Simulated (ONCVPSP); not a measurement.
# Pseudopotential generation for osmium: ONCV, LDA (Perdew-Wang 92)

Aim: build the potential from the settings below, then test how well it stands in for the atom: other configurations, scattering, ghost states and the plane-wave cutoff that it needs.

The numbers are computed with ONCVPSP 4.0.1.1 (patched build) (LDA (Perdew-Wang 92), scalar-relativistic, spin-unpolarised reference atom).

### Step 1. The design

Typed settings, in words:

```
element                 : osmium (Os, Z = 76)
type                    : optimised norm-conserving Vanderbilt (ONCV)
frozen core             : [Kr] 4d10 4f14 5s2
valence charge          : 14
reference configuration : 5p6 5d6 6s1 (charge +1)
partial waves           : 6s: rc 2.60 bohr, ncon 3, nbas 6, qcut 2.3 1/bohr, 2 projectors, debl 1.7 Ha; 5p: rc 1.40 bohr, ncon 4, nbas 8, qcut 9.2 1/bohr, 1 projector; 5d: rc 1.50 bohr, ncon 4, nbas 8, qcut 6.2 1/bohr, 3 projectors, debl 1.1 Ha
local potential         : polynomial inside 1.15 bohr (lpopt 5, dvloc0 0 Ha)
core correction         : Teter function, fcfact 4.25, rcfact 1.55
```

An earlier all-electron run gives the scale for the radii.

All-electron outer shells of the reference configuration (LDA (PZ), scalar-relativistic, ld1.x):

```tsv
shell	level (eV)	outermost node (bohr)	outermost maximum (bohr)
4f	-60.41	–	0.40
5p	-59.19	0.55	1.03
5d	-14.40	0.60	1.36
6s	-13.48	1.20	2.39
6p	-7.31	1.42	3.10
```

### Step 2. Generating the potential

Input file Os.dat:

```
# ATOM AND REFERENCE CONFIGURATION
# atsym  z   nc   nv     iexc    psfile
  Os 76.00   11    3  -001012      upf
#
#   n    l    f
    1    0    2.00
    2    0    2.00
    2    1    6.00
    3    0    2.00
    3    1    6.00
    3    2   10.00
    4    0    2.00
    4    1    6.00
    4    2   10.00
    4    3   14.00
    5    0    2.00
    5    1    6.00
    5    2    6.00
    6    0    1.00
#
# PSEUDOPOTENTIAL AND OPTIMIZATION
# lmax
    2
#
#   l,   rc,      ep,       ncon, nbas, qcut
    0    2.60    0.00    3    6    2.30
    1    1.40    0.00    4    8    9.20
    2    1.50    0.00    4    8    6.20
#
# LOCAL POTENTIAL
# lloc, lpopt,  rc(5),   dvloc0
    4    5    1.15    0.00
#
# VANDERBILT-KLEINMAN-BYLANDER PROJECTORs
# l, nproj, debl
    0    2    1.70
    1    1    3.60
    2    3    1.10
#
# MODEL CORE CHARGE
# icmod, fcfact, rcfact
    3    4.25    1.55
#
# LOG DERIVATIVE ANALYSIS
# epsh1, epsh2, depsh
   -4.00    5.00    0.02
#
# OUTPUT GRID
# rlmax, drl
    6.00    0.01
#
# TEST CONFIGURATIONS
# ncnf
    4
# nvcnf
#   n    l    f
    3
    5    1    6.00
    5    2    6.00
    6    0    2.00
#
    3
    5    1    6.00
    5    2    6.00
    6    0    0.00
#
    3
    5    1    6.00
    5    2    5.00
    6    0    0.00
#
    3
    5    1    6.00
    5    2    6.50
    6    0    1.50
#
```

On the command line:

```bash
$ oncvpsp.x < Os.dat > Os.out
```

Output in Os.out (without the consistency checks and plot data):

```text
ONCVPSP  (Optimized Norm-Conservinng Vanderbilt PSeudopotential)
scalar-relativistic version 4.0.1.1, modified

#   n    l    f        energy (Ha)
    1    0    2.00    -2.7131285E+03
    2    0    2.00    -4.7280742E+02
    2    1    6.00    -4.1186800E+02
    3    0    2.00    -1.1024156E+02
    3    1    6.00    -9.2352473E+01
    3    2   10.00    -7.2341306E+01
    4    0    2.00    -2.3474997E+01
    4    1    6.00    -1.7605694E+01
    4    2   10.00    -1.0320315E+01
    4    3   14.00    -2.2197992E+00
    5    0    2.00    -3.6732743E+00
    5    1    6.00    -2.1751533E+00
    5    2    6.00    -5.2925839E-01
    6    0    1.00    -4.9491513E-01

Reference configufation results
  iterations    27
  all-electron total energy (Ha)   -1.72436544D+04

Begin loop to  construct optimized pseudo wave functions
and semi-local pseudopoentials for all angular momenta

   Wellstate for l =  0  n =  8
     eigenvalue =   1.2051
     asymptotic potential =   1.7051
     half-point radius =  4.9419

Calculating optimized projector #   1

 for l=   0

    Fraction of norm inside rc  0.478611
    Optimizing pswf for qcut=   2.29 a_B^-1,  ecut=   2.63 Ha
    Residual kinetic energy error=  4.71D-03 Ha

    Energy error per electron        Cutoff
         Ha          eV             Ha
         0.01000     0.27211        2.18
         0.00100     0.02721        8.30
         0.00010     0.00272       14.79
         0.00001     0.00027       31.36

Calculating optimized projector #   2

 for l=   0

    Fraction of norm inside rc  0.125767
    Optimizing pswf for qcut=   2.29 a_B^-1,  ecut=   2.63 Ha
    Residual kinetic energy error=  9.49D-02 Ha

    Energy error per electron        Cutoff
         Ha          eV             Ha
         0.01000     0.27211        5.24
         0.00100     0.02721       14.55
         0.00010     0.00272       18.35
         0.00001     0.00027       25.14

Calculating optimized projector #   1

 for l=   1

    Fraction of norm inside rc  0.749350
    Optimizing pswf for qcut=   9.21 a_B^-1,  ecut=  42.37 Ha
    Residual kinetic energy error=  9.89D-06 Ha

    Energy error per electron        Cutoff
         Ha          eV             Ha
         0.01000     0.27211       24.67
         0.00100     0.02721       31.94
         0.00010     0.00272       37.40
         0.00001     0.00027       43.78

   Wellstate for l =  2  n =  6
     eigenvalue =   0.5707
     asymptotic potential =   1.0707
     half-point radius =  3.4905

   Wellstate for l =  2  n =  7
     eigenvalue =   1.6707
     asymptotic potential =   2.1707
     half-point radius =  3.8621

Calculating optimized projector #   1

 for l=   2

    Fraction of norm inside rc  0.426278
    Optimizing pswf for qcut=   6.20 a_B^-1,  ecut=  19.24 Ha
    Residual kinetic energy error=  1.29D-04 Ha

    Energy error per electron        Cutoff
         Ha          eV             Ha
         0.01000     0.27211       12.79
         0.00100     0.02721       16.41
         0.00010     0.00272       19.86
         0.00001     0.00027       31.93

Calculating optimized projector #   2

 for l=   2

    Fraction of norm inside rc  0.133184
    Optimizing pswf for qcut=   6.20 a_B^-1,  ecut=  19.24 Ha
    Residual kinetic energy error=  1.07D-04 Ha

    Energy error per electron        Cutoff
         Ha          eV             Ha
         0.01000     0.27211       12.22
         0.00100     0.02721       16.09
         0.00010     0.00272       19.38
         0.00001     0.00027       28.81

Calculating optimized projector #   3

 for l=   2

    Fraction of norm inside rc  0.077887
    Optimizing pswf for qcut=   6.20 a_B^-1,  ecut=  19.24 Ha
    Residual kinetic energy error=  1.77D-04 Ha

    Energy error per electron        Cutoff
         Ha          eV             Ha
         0.01000     0.27211       12.73
         0.00100     0.02721       16.66
         0.00010     0.00272       20.02
         0.00001     0.00027       45.54

Construct Vanderbilt / Kleinmman-Bylander projectors

B matrix Hermiticity error, ll=   0
   1   2   -1.0217E-04

  Orthonormal projector coefficients  1.0206E+01  1.1631E+00

B matrix Hermiticity error, ll=   2
   1   2    1.2853E-04
   1   3   -2.2705E-04
   2   3    7.5744E-05

  Orthonormal projector coefficients  2.0403E+01  5.7030E+00  6.8048E-01

Model core correction analysis
  based on d2Exc/dn_idn_j

d2excae - all-electron derivatives

   -2.294775D-02   -1.514948D-02   -3.632811D-03
   -1.514948D-02   -1.768194D-02   -1.291451D-02
   -3.632630D-03   -1.291142D-02   -2.714629D-02

d2excps - pseudofunction derivatives with no core correction

   -3.709440D-02   -2.081799D-02   -5.097230D-03
   -2.081844D-02   -2.048829D-02   -1.400463D-02
   -5.097160D-03   -1.400161D-02   -2.696646D-02

rms 2nd derivative error    5.567473E-03

rmatch, rhocmatch    0.9615   10.1686

Teter function model core charge with specified parameters

d2excps - pseudofunction derivatives with core correction

   -2.295910D-02   -1.466443D-02   -4.125273D-03
   -1.466440D-02   -1.701232D-02   -1.331200D-02
   -4.125108D-03   -1.330894D-02   -2.676553D-02

rms 2nd derivative error    4.552339E-04

Pseudoatom total energy  -65.132550

Diagnostic tests using Vanderbilt-Kleinman-Bylander pseudopotentials
  1 or more projectors used as specified by nproj input data

   l    rcore       rmatch      e in        delta e   norm test  slope test

   0   2.6109879   2.6902632  -0.4949151   0.0000366   1.0000524   1.0004520
   0   2.6109879   2.6902632   1.2050849  -0.0000012   1.0002411   1.0002411

   1   1.4015702   1.4441250  -2.1751533  -0.0000183   0.9999935   1.0000158

   2   1.5058809   1.5516028  -0.5292584   0.0000064   1.0000936   1.0001163
   2   1.5058809   1.5516028   0.5707416   0.0000114   1.0002847   1.0002847
   2   1.5058809   1.5516028   1.6707416   0.0000090   1.0003906   1.0003906

 Testing for bound ghosts
   n   l    E NL Schr. Eq   E Basis Diag.   E Cutoff

       0                       -6.232469     18.40  WARNING - GHOST(-)
   1   0       -0.494878       -0.494480     18.40

   2   1       -2.175172       -2.175092    113.41

   3   2       -0.529252       -0.521147    195.06

 Testing for highly-localized positive-energy ghosts
       l    <radius>/rc     E Basis Diag.   E Cutoff

       0        0.669220        2.392409     18.40  WARNING - GHOST(+)

Test configuration 0

   n   l     f        eae           eps        diff
   1   0  2.0000-2713.12850269
   2   0  2.0000 -472.80742472
   2   1  6.0000 -411.86800208
   3   0  2.0000 -110.24155957
   3   1  6.0000  -92.35247278
   3   2 10.0000  -72.34130624
   4   0  2.0000  -23.47499715
   4   1  6.0000  -17.60569428
   4   2 10.0000  -10.32031533
   4   3 14.0000   -2.21979924
   5   0  2.0000   -3.67327434
   5   1  6.0000   -2.17515328   -2.17517161   -1.83D-05
   5   2  6.0000   -0.52925839   -0.52925200    6.39D-06
   6   0  1.0000   -0.49491513   -0.49487849    3.66D-05

    Total energies and differences
      AE_ref= -1.72436544D+04  AE_tst= -1.72436544D+04  dif=  0.00D+00
      PS_ref= -6.51325502D+01  PS_tst= -6.51325502D+01  dif=  1.42D-14
      PSP excitation error= -1.42D-14

Test configuration 1

   n   l     f        eae           eps        diff
   1   0  2.0000-2712.82878198
   2   0  2.0000 -472.50988726
   2   1  6.0000 -411.57039579
   3   0  2.0000 -109.94364875
   3   1  6.0000  -92.05456126
   3   2 10.0000  -72.04357728
   4   0  2.0000  -23.17690974
   4   1  6.0000  -17.30762397
   4   2 10.0000  -10.02232734
   4   3 14.0000   -1.92181420
   5   0  2.0000   -3.37497359
   5   1  6.0000   -1.87622392   -1.87743648   -1.21D-03
   5   2  6.0000   -0.23746054   -0.23751313   -5.26D-05
   6   0  2.0000   -0.23442202   -0.23415908    2.63D-04

    Total energies and differences
      AE_ref= -1.72436544D+04  AE_tst= -1.72440166D+04  dif= -3.62D-01
      PS_ref= -6.51325502D+01  PS_tst= -6.54946853D+01  dif= -3.62D-01
      PSP excitation error= -5.56D-05

Test configuration 2

   n   l     f        eae           eps        diff
   1   0  2.0000-2713.46823949
   2   0  2.0000 -473.14418471
   2   1  6.0000 -412.20486468
   3   0  2.0000 -110.57849465
   3   1  6.0000  -92.68940984
   3   2 10.0000  -72.67804517
   4   0  2.0000  -23.81202933
   4   1  6.0000  -17.94269412
   4   2 10.0000  -10.65718904
   4   3 14.0000   -2.55653348
   5   0  2.0000   -4.00949116
   5   1  6.0000   -2.51123760   -2.51021641    1.02D-03
   5   2  6.0000   -0.85362412   -0.85396928   -3.45D-04

    Total energies and differences
      AE_ref= -1.72436544D+04  AE_tst= -1.72430195D+04  dif=  6.35D-01
      PS_ref= -6.51325502D+01  PS_tst= -6.44971907D+01  dif=  6.35D-01
      PSP excitation error= -4.83D-04

Test configuration 3

   n   l     f        eae           eps        diff
   1   0  2.0000-2713.97572430
   2   0  2.0000 -473.65345775
   2   1  6.0000 -412.71413070
   3   0  2.0000 -111.08503463
   3   1  6.0000  -93.19595587
   3   2 10.0000  -73.18511141
   4   0  2.0000  -24.31758603
   4   1  6.0000  -18.44822490
   4   2 10.0000  -11.16270542
   4   3 14.0000   -3.06097838
   5   0  2.0000   -4.50592723
   5   1  6.0000   -2.99804571   -2.99904436   -9.99D-04
   5   2  5.0000   -1.29723281   -1.29869080   -1.46D-03

    Total energies and differences
      AE_ref= -1.72436544D+04  AE_tst= -1.72419480D+04  dif=  1.71D+00
      PS_ref= -6.51325502D+01  PS_tst= -6.34246948D+01  dif=  1.71D+00
      PSP excitation error= -1.49D-03

Test configuration 4

   n   l     f        eae           eps        diff
   1   0  2.0000-2712.78417804
   2   0  2.0000 -472.46326344
   2   1  6.0000 -411.52383949
   3   0  2.0000 -109.89763406
   3   1  6.0000  -92.00854728
   3   2 10.0000  -71.99735271
   4   0  2.0000  -23.13104596
   4   1  6.0000  -17.26173399
   4   2 10.0000   -9.97635583
   4   3 14.0000   -1.87599150
   5   0  2.0000   -3.33064703
   5   1  6.0000   -1.83463366   -1.83495367   -3.20D-04
   5   2  6.5000   -0.20814041   -0.20816088   -2.05D-05
   6   0  1.5000   -0.22143990   -0.22129558    1.44D-04

    Total energies and differences
      AE_ref= -1.72436544D+04  AE_tst= -1.72440140D+04  dif= -3.60D-01
      PS_ref= -6.51325502D+01  PS_tst= -6.54921789D+01  dif= -3.60D-01
      PSP excitation error= -3.96D-06
```

Wall time 6.7 s (1 thread of Intel Xeon Platinum 8259CL at 2.50GHz, shared host).

All-electron and pseudo partial waves u(r) = r·R(r), from the program's wave files:

| r (bohr) | 5d AE | 5d PS | 6s AE | 6s PS |
| --- | --- | --- | --- | --- |
| 0.130 | 0.2346 | 0.0040 | -0.1406 | 0.0181 |
| 0.260 | -0.2068 | 0.0305 | 0.1198 | 0.0383 |
| 0.390 | -0.3733 | 0.0944 | 0.1831 | 0.0623 |
| 0.520 | -0.1845 | 0.1984 | -0.0492 | 0.0910 |
| 0.650 | 0.1126 | 0.3323 | -0.2596 | 0.1244 |
| 0.780 | 0.3831 | 0.4772 | -0.3385 | 0.1621 |
| 0.910 | 0.5846 | 0.6118 | -0.2988 | 0.2030 |
| 1.040 | 0.7153 | 0.7182 | -0.1848 | 0.2464 |
| 1.170 | 0.7878 | 0.7865 | -0.0371 | 0.2918 |
| 1.300 | 0.8168 | 0.8162 | 0.1164 | 0.3392 |
| 1.430 | 0.8152 | 0.8151 | 0.2592 | 0.3887 |
| 1.560 | 0.7933 | 0.7932 | 0.3828 | 0.4402 |
| 1.690 | 0.7585 | 0.7584 | 0.4842 | 0.4931 |
| 1.820 | 0.7161 | 0.7160 | 0.5631 | 0.5457 |
| 1.950 | 0.6697 | 0.6696 | 0.6212 | 0.5952 |
| 2.080 | 0.6218 | 0.6217 | 0.6608 | 0.6379 |
| 2.210 | 0.5741 | 0.5741 | 0.6843 | 0.6700 |
| 2.340 | 0.5278 | 0.5277 | 0.6944 | 0.6885 |
| 2.470 | 0.4834 | 0.4834 | 0.6934 | 0.6923 |
| 2.600 | 0.4414 | 0.4414 | 0.6836 | 0.6835 |
| 2.730 | 0.4020 | 0.4020 | 0.6667 | 0.6667 |
| 2.860 | 0.3653 | 0.3653 | 0.6444 | 0.6444 |
| 2.990 | 0.3313 | 0.3313 | 0.6182 | 0.6182 |
| 3.120 | 0.2999 | 0.2999 | 0.5891 | 0.5891 |
| 3.250 | 0.2711 | 0.2711 | 0.5582 | 0.5582 |
| 3.380 | 0.2447 | 0.2447 | 0.5262 | 0.5262 |

Densities times 4π (e/bohr³); a dash where the program caps the true core:

| r (bohr) | pseudo valence | true core | model core |
| --- | --- | --- | --- |
| 0.130 | 0.1818 | – | 42.19 |
| 0.390 | 2.431 | – | 34.75 |
| 0.650 | 7.817 | – | 23.41 |
| 0.910 | 10.28 | 13.96 | 12.68 |
| 1.170 | 7.431 | 3.079 | 5.352 |
| 1.430 | 3.975 | 0.7397 | 1.663 |
| 1.690 | 1.996 | 0.1783 | 0.3375 |
| 1.950 | 1.038 | 0.04287 | 0.03215 |
| 2.210 | 0.5748 | 0.01036 | 6.777e-05 |
| 2.470 | 0.3336 | 0.002529 | 0.0009127 |
| 2.730 | 0.1979 | 0.0006269 | 0.0002892 |
| 2.990 | 0.119 | 0.0001582 | 3.289e-07 |
| 3.250 | 0.07208 | 4.07e-05 | 4.124e-05 |

### Step 3. The configuration tests of the same run

Excitation and ionisation energies from 5p6 5d6 6s1, with the error of the potential.

| valence configuration | charge | ΔE all-electron (eV) | error AE − PS (meV) |
| --- | --- | --- | --- |
| 5p6 5d6 6s2 | 0 | -9.856 | -1.5 |
| 5p6 5d6 6s0 | +2 | 17.276 | -13 |
| 5p6 5d5 6s0 | +3 | 46.433 | -41 |
| 5p6 5d6.5 6s1.5 | 0 | -9.786 | -0.1 |

### Step 4. Does it scatter like the atom?

Taken from the files of the generation run. The phase is arctan(r·R′/R) of the radial function R, unwrapped, with energies in Ha. A pole is an energy at which the radial function vanishes at the test radius. The pseudo phase is shifted by a multiple of π to meet the all-electron one at the reference energy. Levels narrower than the energy grid can be missing from the poles. The last column is the largest difference on the grid between −0.5 and +0.5 Ha.

```tsv
channel	radius (bohr)	reference (Ha)	poles AE	poles PS	window around the reference with phases within 0.05 rad (Ha)	largest difference near zero (rad)
s	2.64	-0.49	-3.66, 0.55	0.54, 2.34	-3.6 to 1.9	0.001
p	1.42	-2.18	-0.23	-0.32	below 1.5	0.016
d	1.52	-0.53	2.04	2.04	the whole range	0.000
```

Phases (rad) along the scan:

| E (Ha) | p AE | p PS | s AE | s PS |
| --- | --- | --- | --- | --- |
| -3.98 | 0.580 | 0.566 | 1.388 | -1.748 |
| -3.50 | 0.066 | 0.050 | -1.754 | -1.766 |
| -3.02 | -0.589 | -0.596 | -1.787 | -1.791 |
| -2.54 | -1.022 | -1.023 | -1.825 | -1.828 |
| -2.06 | -1.250 | -1.250 | -1.886 | -1.888 |
| -1.58 | -1.382 | -1.383 | -2.007 | -2.010 |
| -1.10 | -1.468 | -1.471 | -2.385 | -2.388 |
| -0.62 | -1.530 | -1.536 | -3.833 | -3.833 |
| -0.14 | -1.580 | -1.589 | -4.484 | -4.484 |
| 0.34 | -1.622 | -1.637 | -4.665 | -4.665 |
| 0.82 | -1.660 | -1.685 | -4.767 | -4.768 |
| 1.30 | -1.698 | -1.739 | -4.868 | -4.868 |
| 1.78 | -1.738 | -1.807 | -5.046 | -5.064 |
| 2.26 | -1.782 | -1.908 | -5.790 | -7.560 |
| 2.74 | -1.836 | -2.097 | -7.321 | -9.152 |
| 3.22 | -1.904 | -2.577 | -7.625 | -10.568 |
| 3.70 | -1.999 | -3.633 | -7.729 | -10.786 |
| 4.18 | -2.143 | -4.235 | -7.785 | -10.870 |
| 4.66 | -2.382 | -4.457 | -7.823 | -10.918 |

### Step 5. Plane-wave cutoff and ghosts

From the same output: the cutoffs (Ha) at which the residual kinetic energy of the hardest occupied pseudo-wave falls to 1 and 0.1 mHa per electron are 32 Ha and 37 Ha.

The program's own ghost test: GHOST(-) flagged for s at -169.6 eV; GHOST(+) flagged for s at 65.1 eV.

Cutoff (Ha) at which the first wave of each channel reaches a given error (Ha per electron):

| error | s | p | d |
| --- | --- | --- | --- |
| 1.0e-02 | 2.2 | 24.7 | 12.8 |
| 3.2e-03 | 3.0 | 28.7 | 14.7 |
| 1.0e-03 | 8.3 | 31.9 | 16.4 |
| 3.2e-04 | 12.2 | 34.8 | 18.1 |
| 1.0e-04 | 14.8 | 37.4 | 19.9 |
| 3.2e-05 | 21.3 | 39.7 | 25.6 |
| 1.0e-05 | 31.4 | 43.8 | 31.9 |

### Step 6. Summary of results

```
                                                quantity                     value
  cutoffs for 1 and 0.1 mHa per electron, occupied waves           32 Ha and 37 Ha
                                            bound ghosts           s at -169.59 eV
                                          GHOST(+) flags                s at 65 eV
                            largest test error (AE − PS)  -41 meV, for 5p6 5d5 6s0
largest phase difference near zero energy, channels read                 0.016 rad
 rms error of d²Exc/dn², without and with the model core         5.57 and 0.46 mHa
```

What this shows: It has a bound ghost (s), a state that the atom doesn't have, and that rules the file out. By total energies transferability is fair: the largest error is 41 meV on 46.4 eV, for 5p6 5d5 6s0. That test lies far up in energy; among those under 40 eV, nearer to bonding, the largest error is 13 meV. By its cutoff, 32 Ha for the looser tolerance, it is of middling hardness. At the looser tolerance the 5p wave is the slowest; 5d needs 16 Ha. Near zero energy the phases of the channels with partial waves agree within 0.016 rad. The program also flags highly localised states, GHOST(+) (s). Note that the frozen 4f shell (-60 eV) lies hardly deeper, if at all, than the valence 5p shell (-59 eV).
